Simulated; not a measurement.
# BFH₄O₂: a reaction over two bond lengths

Aim: map the energy of the system BH₃O₂ + FH over two coordinates, and find its wells, ridges and stiffness.

Program: an electronic-structure code. Level of theory: RKS B3LYP-D4/def2-SVP. These are calculated values, not measurements.

## 1. Reference run: BFH₄O₂, relaxed

Contents of input.yaml:

```yaml
crystal:
  periodic: [false, false, false]
  atoms:
    - { symbol: B, position_ang: [-0.025678, 0.071748, 0.129668] }
    - { symbol: H, position_ang: [1.179226, 0.646342, -0.591693] }
    - { symbol: O, position_ang: [-1.22622, 0.37203, -0.456524] }
    - { symbol: O, position_ang: [0.222195, 0.245465, 1.459144] }
    - { symbol: H, position_ang: [1.181233, -0.331111, -0.680959] }
    - { symbol: F, position_ang: [0.604609, -1.37335, -0.466409] }
    - { symbol: H, position_ang: [-1.327969, -0.015842, -1.341857] }
    - { symbol: H, position_ang: [-0.607496, 0.384817, 1.948729] }
basis:
  gaussian: { orbitals: def2-SVP }
hamiltonian:
  xc: { name: B3LYP }
  dispersion: d4
output:
  forces: true
relax:
  f_tol: 0.02
  max_steps: 120
  constraints:
    - { distance: [0, 5] }
    - { distance: [1, 4] }
    - { distance: [0, 1] }
    - { distance: [4, 5] }
  escape_saddle: false
```

Command:

```console
$ dft run input.yaml --threads 1 --pin off --max-ram 2560MiB --backend cpu --events-out ev --progress --plain --runs-dir out
```

Log (excerpt; [...] marks lines left out):

```text
Warning: RAYON_NUM_THREADS=1 ignored (pool sized by the plan → 1); use --threads N
[...]
Functional definition: B3LYP
[...]
808 factors; integrals over basis functions are off by at most 3.1e-4 eV
[...]
mean field -7548.34819769 eV, -277.3966798108 hartree, gradient 5.2e-5 eV, S^2 0.000000; 0 other end points of the search recorded, 0 dependent functions left out
[...]
reference -7548.34838718 eV, -277.3966867747 hartree; 17, 17 occupied and 59, 59 virtual orbitals, 808 factors
relax step   1: F+E_penalty+E_count = -7548.50722032 eV  Δ(F+E_penalty+E_count) = +0.000e0 eV  max|allowed force component| = 4.526e-1 eV/Å  Δτ_max = 0.0000 Å  (24 SCF iters, accepted)
[...]
relax step   4: F+E_penalty+E_count = -7548.51559568 eV  Δ(F+E_penalty+E_count) = -2.605e-4 eV  max|allowed force component| = 2.623e-2 eV/Å  Δτ_max = 0.0045 Å  (22 SCF iters, accepted)
[...]
relax step   5: F+E_penalty+E_count = -7548.51572936 eV  Δ(F+E_penalty+E_count) = -1.337e-4 eV  max|allowed force component| = 7.150e-3 eV/Å  Δτ_max = 0.0057 Å  (23 SCF iters, accepted)
  distance B 0 - F 5 held at 1.685490 Å   reaction = +8.2118e-1 eV/Å
  distance H 1 - H 4 held at 0.981523 Å   reaction = +2.3737e-1 eV/Å
  distance B 0 - H 1 held at 1.517338 Å   reaction = +3.5361e-1 eV/Å
  distance H 4 - F 5 held at 1.210285 Å   reaction = -8.7490e-1 eV/Å
808 factors; integrals over basis functions are off by at most 3.0e-4 eV
mean field -7548.35648517 eV, -277.3969843704 hartree, gradient 7.8e-6 eV, S^2 0.000000; 1 other end points of the search recorded, 0 dependent functions left out
[...]
reference -7548.35667479 eV, -277.3969913385 hartree; 17, 17 occupied and 59, 59 virtual orbitals, 808 factors
Total energy: -7548.51591898 eV, -277.4028434545 hartree
Atom 0 at    -0.030168     0.072880     0.132682 Å, force     0.592507    -0.571590    -0.465025 eV/Å
Atom 1 at     1.173912     0.645574    -0.591560 Å, force    -0.276195    -0.368504     0.141223 eV/Å
Atom 2 at    -1.217681     0.364150    -0.460811 Å, force    -0.005038     0.002796     0.007150 eV/Å
Atom 3 at     0.212315     0.243827     1.453053 Å, force    -0.003203    -0.000448     0.003688 eV/Å
Atom 4 at     1.183152    -0.331545    -0.683963 Å, force     0.415061     0.987873    -0.132818 eV/Å
Atom 5 at     0.603238    -1.370751    -0.463643 Å, force    -0.724448    -0.051549     0.448872 eV/Å
Atom 6 at    -1.326000    -0.010613    -1.342145 Å, force     0.001222     0.000409    -0.003900 eV/Å
Atom 7 at    -0.598867     0.386577     1.956486 Å, force     0.000093     0.001014     0.000810 eV/Å
Dipole moment:    -0.227592     0.138672    -0.173916 e Å
```

Wall time 8.9 s (1 thread of AMD EPYC 9R45 (Zen 5), shared host); peak memory 0.15 GiB.

Relaxation path:

| step | energy from step 1 (eV) | largest force component (eV/Å) |
| --- | --- | --- |
| 1 | 0.0000 | 0.4526 |
| 2 | -0.0065 | 0.1849 |
| 3 | -0.0081 | 0.0415 |
| 4 | -0.0084 | 0.0262 |
| 5 | -0.0085 | 0.0072 |

Distances of close pairs at the start and the end, largest changes first:

| bond | before (Å) | after (Å) | change (Å) |
| --- | --- | --- | --- |
| B1–O4 | 1.363 | 1.353 | -0.010 |
| B1–O3 | 1.369 | 1.359 | -0.010 |
| O3–H7 | 0.972 | 0.964 | -0.008 |
| O4–H8 | 0.973 | 0.965 | -0.008 |

## 2. The grid

The axes are (1) distance B1–F6 (bond that forms): 13 values from 1.296 to 2.796 Å; (2) distance B1–H2 (bond that breaks): 13 values from 1.035 to 2.835 Å.

Relaxed at each point: all other coordinates. Energies count from a guessed transition structure relaxed with its forming and breaking bonds held. Points are written as (first, second).

Of the runs on the grid, 3 are shown in the steps below; the others differ only in the two coordinates.

## 3. Grid point (2.490 Å, 1.953 Å)

Contents of input.yaml:

```yaml
crystal:
  periodic: [false, false, false]
  atoms:
    - { symbol: B, position_ang: [-0.222887, 0.398531, 0.245455] }
    - { symbol: H, position_ang: [1.32543, 0.798301, -0.875753] }
    - { symbol: O, position_ang: [-1.394935, 0.294777, -0.389369] }
    - { symbol: O, position_ang: [0.107827, 0.468201, 1.532065] }
    - { symbol: H, position_ang: [1.269233, -0.808708, -0.698724] }
    - { symbol: F, position_ang: [0.923732, -1.669648, -0.534289] }
    - { symbol: H, position_ang: [-1.338122, 0.256086, -1.351461] }
    - { symbol: H, position_ang: [-0.670375, 0.262564, 2.072177] }
basis:
  gaussian: { orbitals: def2-SVP }
hamiltonian:
  xc: { name: B3LYP }
  dispersion: d4
output:
  forces: true
relax:
  f_tol: 0.02
  max_steps: 50
  escape_saddle: false
  constraints: [{ distance: [0, 5] }, { distance: [0, 1] }]
scf:
  lower_state_search: "off"
```

Command:

```console
$ dft run input.yaml --threads 1 --pin off --max-ram 2560MiB --backend cpu --events-out ev --progress --plain --runs-dir out
```

Log (excerpt; [...] marks lines left out):

```text
Warning: RAYON_NUM_THREADS=1 ignored (pool sized by the plan → 1); use --threads N
[...]
[... 1 set-up line as earlier in the session ...]
[...]
805 factors; integrals over basis functions are off by at most 3.4e-4 eV
[...]
mean field -7547.34061756 eV, -277.3596519241 hartree, gradient 3.5e-6 eV, S^2 0.000000; 0 other end points of the search recorded, 0 dependent functions left out
[...]
reference -7547.34082031 eV, -277.3596593751 hartree; 17, 17 occupied and 59, 59 virtual orbitals, 805 factors
relax step   1: F+E_penalty+E_count = -7547.50369904 eV  Δ(F+E_penalty+E_count) = +0.000e0 eV  max|allowed force component| = 4.948e-1 eV/Å  Δτ_max = 0.0000 Å  (14 SCF iters, accepted)
[...]
relax step   6: F+E_penalty+E_count = -7547.52989265 eV  Δ(F+E_penalty+E_count) = -1.380e-3 eV  max|allowed force component| = 7.313e-2 eV/Å  Δτ_max = 0.0500 Å  (20 SCF iters, accepted)
[...]
  distance B 0 - H 1 held at 1.953000 Å   reaction = +3.0403e0 eV/Å
Total energy: -7547.53085182 eV, -277.3666429041 hartree
Atom 0 at    -0.210350     0.409333     0.242681 Å, force     2.420223     0.575830    -1.722436 eV/Å
Atom 1 at     1.347135     0.771237    -0.878692 Å, force    -2.429960    -0.576994     1.751895 eV/Å
Atom 2 at    -1.380777     0.296140    -0.382243 Å, force     0.011612    -0.007848    -0.002347 eV/Å
Atom 3 at     0.072037     0.467141     1.535877 Å, force    -0.011851     0.000874    -0.011190 eV/Å
Atom 4 at     1.253288    -0.783068    -0.730974 Å, force     0.003904     0.002240     0.012775 eV/Å
Atom 5 at     0.918010    -1.660400    -0.559261 Å, force    -0.000253     0.003026    -0.010811 eV/Å
Atom 6 at    -1.316774     0.221920    -1.342539 Å, force    -0.009047     0.003124     0.001968 eV/Å
Atom 7 at    -0.682665     0.277800     2.115253 Å, force     0.015371    -0.000253    -0.019854 eV/Å
Dipole moment:    -0.515119     0.207389     0.069416 e Å
Checks for a lower state left out: stability, starts, cluster_reference, orbital_swaps, neighbouring_geometries, increment
```

Wall time 7.1 s (1 thread of AMD EPYC 9R45 (Zen 5), shared host); peak memory 0.14 GiB.

The steps of the relaxation: (the energy doesn't fall at every step)

| step | energy from step 1 (eV) | largest force component (eV/Å) |
| --- | --- | --- |
| 1 | 0.0000 | 0.4948 |
| 2 | 0.0112 | 0.4268 |
| 3 | -0.0171 | 0.3633 |
| 4 | -0.0154 | 0.5640 |
| 5 | -0.0248 | 0.1453 |
| 6 | -0.0262 | 0.0731 |
| 7 | -0.0270 | 0.0199 |

Distances of close pairs at the start and the end, largest changes first:

| bond | before (Å) | after (Å) | change (Å) |
| --- | --- | --- | --- |
| H5–F6 | 0.942 | 0.955 | +0.013 |
| B1–O4 | 1.330 | 1.325 | -0.005 |
| B1–O3 | 1.337 | 1.332 | -0.005 |
| O4–H8 | 0.969 | 0.970 | +0.001 |
| O3–H7 | 0.965 | 0.965 | +0.001 |

Energy on the map's scale: 23 kcal/mol.

## 4. Grid point (1.363 Å, 2.835 Å)

Contents of input.yaml:

```yaml
crystal:
  periodic: [false, false, false]
  atoms:
    - { symbol: B, position_ang: [-0.574474, -0.594656, 0.236764] }
    - { symbol: H, position_ang: [1.857527, 0.784181, -0.233773] }
    - { symbol: O, position_ang: [-1.357311, 0.215802, -0.518828] }
    - { symbol: O, position_ang: [0.055544, -0.127411, 1.337683] }
    - { symbol: H, position_ang: [2.088266, 0.99425, -0.86118] }
    - { symbol: F, position_ang: [-0.187587, -1.817852, -0.223538] }
    - { symbol: H, position_ang: [-1.676577, -0.22422, -1.316858] }
    - { symbol: H, position_ang: [-0.205482, 0.770001, 1.579827] }
basis:
  gaussian: { orbitals: def2-SVP }
hamiltonian:
  xc: { name: B3LYP }
  dispersion: d4
output:
  forces: true
relax:
  f_tol: 0.02
  max_steps: 50
  escape_saddle: false
  constraints: [{ distance: [0, 5] }, { distance: [0, 1] }]
scf:
  lower_state_search: "off"
```

Command:

```console
$ dft run input.yaml --threads 1 --pin off --max-ram 2560MiB --backend cpu --events-out ev --progress --plain --runs-dir out
```

Log (excerpt; [...] marks lines left out):

```text
Warning: RAYON_NUM_THREADS=1 ignored (pool sized by the plan → 1); use --threads N
[...]
[... 1 set-up line as earlier in the session ...]
[...]
797 factors; integrals over basis functions are off by at most 3.3e-4 eV
[...]
mean field -7550.60334474 eV, -277.4795549365 hartree, gradient 1.6e-6 eV, S^2 0.000000; 0 other end points of the search recorded, 0 dependent functions left out
[...]
reference -7550.60354483 eV, -277.4795622896 hartree; 17, 17 occupied and 59, 59 virtual orbitals, 797 factors
relax step   1: F+E_penalty+E_count = -7550.74628161 eV  Δ(F+E_penalty+E_count) = +0.000e0 eV  max|allowed force component| = 2.285e0 eV/Å  Δτ_max = 0.0000 Å  (14 SCF iters, accepted)
[...]
relax step   3: F+E_penalty+E_count = -7550.87206756 eV  Δ(F+E_penalty+E_count) = -1.258e-1 eV  max|allowed force component| = 3.134e-1 eV/Å  Δτ_max = 0.0935 Å  (18 SCF iters, accepted)
[...]
  distance B 0 - H 1 held at 2.835000 Å   reaction = -2.9790e-2 eV/Å
Total energy: -7550.88173155 eV, -277.4897854628 hartree
Atom 0 at    -0.558467    -0.596201     0.189111 Å, force     0.144220    -0.941471    -0.269980 eV/Å
Atom 1 at     1.880953     0.794032    -0.202950 Å, force     0.027443     0.016551    -0.003038 eV/Å
Atom 2 at    -1.422021     0.173583    -0.520402 Å, force    -0.000003     0.002313     0.003864 eV/Å
Atom 3 at     0.093649    -0.130511     1.277887 Å, force    -0.004745    -0.002122    -0.000901 eV/Å
Atom 4 at     2.267201     1.144986    -0.756540 Å, force     0.001392     0.000213    -0.001507 eV/Å
Atom 5 at    -0.324113    -1.885470    -0.185896 Å, force    -0.168959     0.928513     0.272716 eV/Å
Atom 6 at    -1.809487    -0.289172    -1.273747 Å, force    -0.000653    -0.002575    -0.000554 eV/Å
Atom 7 at    -0.127809     0.788848     1.472633 Å, force     0.001305    -0.001422    -0.000600 eV/Å
Dipole moment:    -0.275651     0.298088    -0.150197 e Å
Checks for a lower state left out: stability, starts, cluster_reference, orbital_swaps, neighbouring_geometries, increment
```

Run time: 8.6 s. Hardware: 1 thread of AMD EPYC 9R45 (Zen 5), shared host; peak memory 0.14 GiB.

That is −55 kcal/mol from the zero.

(Continued in part 2 of 2.)
